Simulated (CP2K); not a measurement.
# CH3Br (bromomethane): MP2/cc-pVTZ

Aim: the energy of CH3Br (bromomethane). 

Program for the calculation: CP2K 2026.2.

2 further runs of the same task are left out: 2 that didn't finish.

### 1 Starting point

The species is CH3Br (5 atoms), meant as a singlet with charge 0. As SMILES, `CBr`. The shape is that of a PBE0-D4/def2-TZVP optimisation.

Bond lengths: C1–Br2 1.933 Å, C1–H3 1.086 Å, C1–H4 1.086 Å, C1–H5 1.086 Å. Angles: Br2–C1–H3 108.0°, Br2–C1–H4 108.0°, Br2–C1–H5 108.0°, H3–C1–H4 110.9°, H3–C1–H5 110.9°, H4–C1–H5 110.9°.

### 2 The energy at MP2/cc-pVTZ

Contents of molecule.xyz:

```xyz
5

C     -0.106300     0.123600     0.088400
Br     1.001100    -1.164400    -0.833200
H      0.516500     0.973700     0.351300
H     -0.506300    -0.354100     0.978000
H     -0.905000     0.421200    -0.584500
```

Contents of molecule.inp:

```
&FORCE_EVAL
    METHOD QUICKSTEP
    &DFT
        BASIS_SET_FILE_NAME ./cc_pvtz.basis
        POTENTIAL_FILE_NAME POTENTIAL
        CHARGE 0
        MULTIPLICITY 1
        ! Quickstep
        &QS
            METHOD GAPW
            EPS_DEFAULT 1.0E-10
        &END
        ! real-space grids
        &MGRID
            CUTOFF 280
            REL_CUTOFF 50
            NGRIDS 4
        &END
        ! isolated system
        &POISSON
            PERIODIC NONE
            POISSON_SOLVER MULTIPOLE
        &END
        &SCF
            SCF_GUESS ATOMIC
            EPS_SCF 1.0E-07
            MAX_SCF 100
            ADDED_MOS 5
            &DIAGONALIZATION
                ALGORITHM STANDARD
            &END
            &MIXING
                METHOD DIRECT_P_MIXING
                ALPHA 0.4
            &END
        &END
        &XC
            &XC_FUNCTIONAL NONE
            &END
            ! exact exchange
            &HF
                FRACTION 1
                &SCREENING
                    EPS_SCHWARZ 1.0E-10
                    SCREEN_ON_INITIAL_P F
                &END
                &INTERACTION_POTENTIAL
                    POTENTIAL_TYPE COULOMB
                &END
                &MEMORY
                    MAX_MEMORY 1050
                &END
            &END
            &WF_CORRELATION
                &MP2
                    METHOD DIRECT_CANONICAL
                &END
                MEMORY 900
            &END
        &END
        ! extra output
        &PRINT
            &MOMENTS
                PERIODIC F
                REFERENCE COM
                MAX_MOMENT 1
            &END
            &MO ON
                ENERGIES T
                OCCUPATION_NUMBERS T
                NDIGITS 6
                &EACH
                    QS_SCF 0
                &END
                ADD_LAST NUMERIC
            &END
            &LOWDIN ON
            &END
            &HIRSHFELD OFF
            &END
            &MO_MOLDEN ON
                NDIGITS 8
            &END
        &END
    &END
    &SUBSYS
        &CELL
            ABC [angstrom] 8.9 9.1 8.8
            PERIODIC NONE
        &END
        &TOPOLOGY
            COORD_FILE_NAME molecule.xyz
            COORD_FILE_FORMAT XYZ
            &CENTER_COORDINATES
            &END
        &END
        &KIND C
            BASIS_SET cc-pVTZ
            POTENTIAL ALL
            LEBEDEV_GRID 194
            RADIAL_GRID 100
        &END
        &KIND Br
            BASIS_SET cc-pVTZ
            POTENTIAL ALL
            LEBEDEV_GRID 194
            RADIAL_GRID 100
        &END
        &KIND H
            BASIS_SET cc-pVTZ
            POTENTIAL ALL
            LEBEDEV_GRID 194
            RADIAL_GRID 100
        &END
    &END
&END

&GLOBAL
    PROJECT molecule
    RUN_TYPE ENERGY
    PRINT_LEVEL MEDIUM
&END
```

On the command line:

```sh
$ OMP_NUM_THREADS=1 cp2k.psmp -i molecule.inp > molecule.out 2>&1
```

The log of the run:

```text
CP2K| version string:                                       CP2K version 2026.2
 CP2K| Input file name                                              molecule.inp

 GLOBAL| Basis set file name                                     ./cc_pvtz.basis
 GLOBAL| Potential file name                                           POTENTIAL
 GLOBAL| Coordinate file name                                       molecule.xyz
 GLOBAL| Method name                                                        CP2K
 GLOBAL| Project name                                                   molecule
 GLOBAL| Run type                                                         ENERGY
 GLOBAL| FFT library                                                       FFTW3
 GLOBAL| Diagonalization library                                       ScaLAPACK
 GLOBAL| Global print level                                               MEDIUM
 GLOBAL| Total number of message passing processes                             1
 GLOBAL| Number of threads for this process                                    1
 GLOBAL| CPU model name                                            AMD EPYC 9R14

 CELL| Volume [angstrom^3]:                                           712.712000
 CELL| Vector a [angstrom]:       8.900     0.000     0.000   |a| =     8.900000
 CELL| Vector b [angstrom]:       0.000     9.100     0.000   |b| =     9.100000
 CELL| Vector c [angstrom]:       0.000     0.000     8.800   |c| =     8.800000
 CELL| Angle (b,c), alpha [degree]:                                    90.000000
 CELL| Angle (a,c), beta  [degree]:                                    90.000000
 CELL| Angle (a,b), gamma [degree]:                                    90.000000
 CELL| Numerically orthorhombic:                                             YES
 CELL| Periodicity                                                          NONE

 GENERATE|  Preliminary Number of Bonds generated:                             0
 GENERATE|  Achieved consistency in connectivity generation.

 PW_GRID| Information for grid number                                          1
 PW_GRID| Cutoff [a.u.]                                                     38.4
 PW_GRID| spherical cutoff:                                                   NO
 PW_GRID|   Bounds   1              0      49                Points:          50
 PW_GRID|   Bounds   2              0      49                Points:          50
 PW_GRID|   Bounds   3              0      49                Points:          50
 PW_GRID| Volume element (a.u.^3)  0.3848E-01     Volume (a.u.^3)      4809.6190
 PW_GRID| Grid span                                                    HALFSPACE

 DFT| Spin restricted Kohn-Sham (RKS) calculation                            RKS
 DFT| Multiplicity                                                             1
 DFT| Number of spin states                                                    1
 DFT| Charge                                                                   0
 DFT| Self-interaction correction (SIC)                                       NO
 DFT| Cutoffs: density                                              1.000000E-10
 DFT|          gradient                                             1.000000E-10
 DFT|          tau                                                  1.000000E-10
 DFT|          cutoff_smoothing_range                               0.000000E+00
 DFT| XC density smoothing                                                  NONE
 DFT| XC derivatives                                                          PW

 FUNCTIONAL| NO EXCHANGE-CORRELATION FUNCTIONAL USED.

 QS| Method:                                                                GAPW
 QS| Density plane wave grid type                        NON-SPHERICAL FULLSPACE
 QS| Number of grid levels:                                                    4
 QS| Density cutoff [a.u.]:                                                140.0
 QS| Multi grid cutoff [a.u.]: 1) grid level                               140.0
 QS|                           2) grid level                                46.7
 QS|                           3) grid level                                15.6
 QS|                           4) grid level                                 5.2
 QS| Grid level progression factor:                                          3.0
 QS| Relative density cutoff [a.u.]:                                        25.0
 QS| Interaction thresholds: eps_pgf_orb:                                1.0E-05
 QS|                         eps_filter_matrix:                          0.0E+00
 QS|                         eps_core_charge:                            1.0E-12
 QS|                         eps_rho_gspace:                             1.0E-10
 QS|                         eps_rho_rspace:                             1.0E-10
 QS|                         eps_gvg_rspace:                             1.0E-05
 QS|                         eps_ppl:                                    1.0E-02
 QS|                         eps_ppnl:                                   1.0E-07
 QS| GAPW|      One center basis from orbital basis primitives
 QS| GAPW|                   eps_fit:                                    1.0E-04
 QS| GAPW|                   eps_iso:                                    1.0E-12
 QS| GAPW|                   eps_svd:                                    1.0E-08
 QS| GAPW|                   eps_cpc:                                    1.0E-10
 QS| GAPW|   atom-r-grid: quadrature:                                     GC_LOG
 QS| GAPW|      atom-s-grid:  max l :                                          6
 QS| GAPW|      max_l_rho0 :                                                   2

 ATOMIC KIND INFORMATION
[... 189 lines left out ...]
  Step     Update method      Time    Convergence         Total energy    Change
[... 1 line left out ...]
  Decoupling Energy:                                               0.0001778011
[... 1 line left out ...]
 POWELL| Error in trust region
 POWELL| Error in trust region
 POWELL| Error in trust region
[... 2 lines left out ...]
  Decoupling Energy:                                               0.0000254606
[... 1 line left out ...]
  Decoupling Energy:                                               0.0000023267
[... 1 line left out ...]
  Decoupling Energy:                                               0.0000024398
[... 1 line left out ...]
  Decoupling Energy:                                               0.0000058638
[... 1 line left out ...]
  Decoupling Energy:                                               0.0000088202
[... 1 line left out ...]
  Decoupling Energy:                                               0.0000108704
[... 1 line left out ...]
  Decoupling Energy:                                               0.0000147034
[... 1 line left out ...]
  Decoupling Energy:                                               0.0000145346
[... 1 line left out ...]
  Decoupling Energy:                                               0.0000145227
[... 1 line left out ...]
  Decoupling Energy:                                               0.0000144334
[... 1 line left out ...]
  Decoupling Energy:                                               0.0000144251
[... 1 line left out ...]
  Decoupling Energy:                                               0.0000144105
[... 1 line left out ...]
  Decoupling Energy:                                               0.0000144089
[... 1 line left out ...]
  Decoupling Energy:                                               0.0000144089
[... 2 lines left out ...]
  *** SCF run converged in    15 steps ***

  Electronic density on regular grids:        -20.3350555594       23.6649444406
  Core density on regular grids:               44.0000000000        0.0000000000
  Hard and soft densities (Lebedev):          -56.5443486514      -32.8794044382
  Total Rho_soft + Rho1_hard - Rho1_soft      -43.9999997726
  Total charge density (r-space):               0.0000002274
  Total Rho_soft + Rho0_soft (g-space):         0.0000001579

  Overlap energy of the core charge distribution:               0.00000303582328
  Self energy of the core charge distribution:               -724.47640834166100
  Core Hamiltonian energy:                                  -2081.72624219790850
  Hartree energy:                                             116.91096072085998
  Exchange-correlation energy:                                  0.00000000000000
  Hartree-Fock Exchange energy:                               -95.91603471558187

  GAPW| Exc from hard and soft atomic rho1:                     0.00000000000000
  GAPW| local Eh = 1 center integrals:                        173.11488875518111

  Total energy:                                             -2612.09283274328664

 MO| EIGENVALUES AND OCCUPATION NUMBERS
 MO|
 MO|  Index      Eigenvalue [a.u.]        Eigenvalue [eV]             Occupation
 MO|      1            -490.009965          -13333.849260               2.000000
 MO|      2             -65.150418           -1772.833026               2.000000
 MO|      3             -58.505636           -1592.019323               2.000000
[... 23 lines of this table left out ...]
 MO|     27               0.355079               9.662186               0.000000
 MO| Sum:                                                              44.000000
 MO| E(Fermi):           -0.400705 a.u.        -10.903743 eV
 MO| Band gap:            0.521358 a.u.         14.186885 eV

 !-----------------------------------------------------------------------------!
                     Mulliken Population Analysis

 #  Atom  Element  Kind  Atomic population                           Net charge
       1     C        1          6.200789                             -0.200789
       2     Br       2         35.164493                             -0.164493
       3     H        3          0.878287                              0.121713
       4     H        3          0.878038                              0.121962
       5     H        3          0.878394                              0.121606
 # Total charge                             44.000000                 -0.000000

 !-----------------------------------------------------------------------------!

 LOWDIN POPULATION ANALYSIS

 #  Atom  Element  Kind  Atomic population                           Net charge
       1     C        1          6.273882                             -0.273882
       2     Br       2         34.774961                              0.225039
       3     H        3          0.983710                              0.016290
       4     H        3          0.983630                              0.016370
       5     H        3          0.983816                              0.016184
 # Total charge                             44.000000                 -0.000000

 ELECTRIC/MAGNETIC MOMENTS
  Reference Point [Bohr]              9.86733216      6.97692873      6.88887741
  Charges
    Electronic=    -44.00000000    Core=    44.00000000    Total=    -0.00000000
  Dipoles are based on the traditional operator.
  Dipole moment [Debye]
    X= -0.1258174E+01 Y=  0.1460678E+01 Z=  0.1048872E+01  Total=      2.1947014

 MP2 section
 -----------

  Used number of processes per group:                                          1
  Maximum allowed memory usage per MPI process:                       900.00 MiB
  Available memory per MPI process for MP2:                           613.00 MiB

  Canonical Direct Methods:
  Maximum used batch size:                                                    22
  Number of integral recomputations:                                           1

  Total MP2 Time=                                                      97.885893
  MP2 Coulomb Energy =                                         -0.34890304521715
  MP2 Exchange Energy =                                         0.22734468368331
  MP2 Energy SO component (singlet) =                          -0.34890304521715
  MP2 Energy SS component (triplet) =                          -0.12155836153384
  Scaling factor SO                 =                           1.00000000000000
  Scaling factor SS                 =                           1.00000000000000
  Second order perturbation energy  =                          -0.47046140675099

 ENERGY| Total FORCE_EVAL ( QS ) energy [hartree]          -2612.563294150037564

 MEMORY| Estimated peak process memory [MiB]                                 613

 -------------------------------------------------------------------------------
 ----                             MULTIGRID INFO                            ----
 -------------------------------------------------------------------------------
 count for grid        1:         320440          cutoff [a.u.]          140.00
 count for grid        2:          17304          cutoff [a.u.]           46.67
 count for grid        3:           7692          cutoff [a.u.]           15.56
 count for grid        4:            350          cutoff [a.u.]            5.19
 total gridlevel count  :         345786

 -------------------------------------------------------------------------------
 -                                                                             -
 -                                T I M I N G                                  -
 -                                                                             -
 -------------------------------------------------------------------------------
 SUBROUTINE                       CALLS  ASD         SELF TIME        TOTAL TIME
                                MAXIMUM       AVERAGE  MAXIMUM  AVERAGE  MAXIMUM
 CP2K                                 1  1.0    0.017    0.017  211.716  211.716
 qs_energies                          1  2.0    0.000    0.000  211.419  211.419
 scf_env_do_scf                       1  3.0    0.000    0.000  113.367  113.367
 scf_env_do_scf_inner_loop           15  4.0    0.001    0.001  113.367  113.367
 qs_ks_update_qs_env                 15  5.0    0.000    0.000  112.047  112.047
 rebuild_ks_matrix                   15  6.0    0.000    0.000  112.046  112.046
 qs_ks_build_kohn_sham_matrix        15  7.0    0.003    0.003  112.046  112.046
 hfx_ks_matrix                       15  8.0    0.000    0.000  109.352  109.352
 integrate_four_center               15  9.0    0.005    0.005  109.350  109.350
 integrate_four_center_main          15 10.0    0.002    0.002  105.254  105.254
 integrate_four_center_bin           15 11.0  105.253  105.253  105.253  105.253
 mp2_main                             1  3.0    0.000    0.000   97.892   97.892
 mp2_direct_energy                    1  4.0    0.000    0.000   97.886   97.886
 mp2_canonical_direct_single_ba       1  5.0   97.409   97.409   97.886   97.886
 -------------------------------------------------------------------------------

 -------------------------------------------------------------------------------
```

It took 3.5 min on 1 thread of AMD EPYC 9R14 (Zen 4), shared host; peak memory 0.59 GiB.

### 3 What came out

Level: MP2/cc-pVTZ.

| quantity | value |
| --- | --- |
| total energy | -2612.56329 Eh |
| dipole moment (of the density that the program reports) | 2.19 D |
| HOMO energy (Hartree–Fock orbitals) | -10.90 eV |
| LUMO energy (Hartree–Fock orbitals) | 3.28 eV |
| HOMO–LUMO gap (Hartree–Fock orbitals) | 14.19 eV |
| correlation energy | -470.5 mEh |
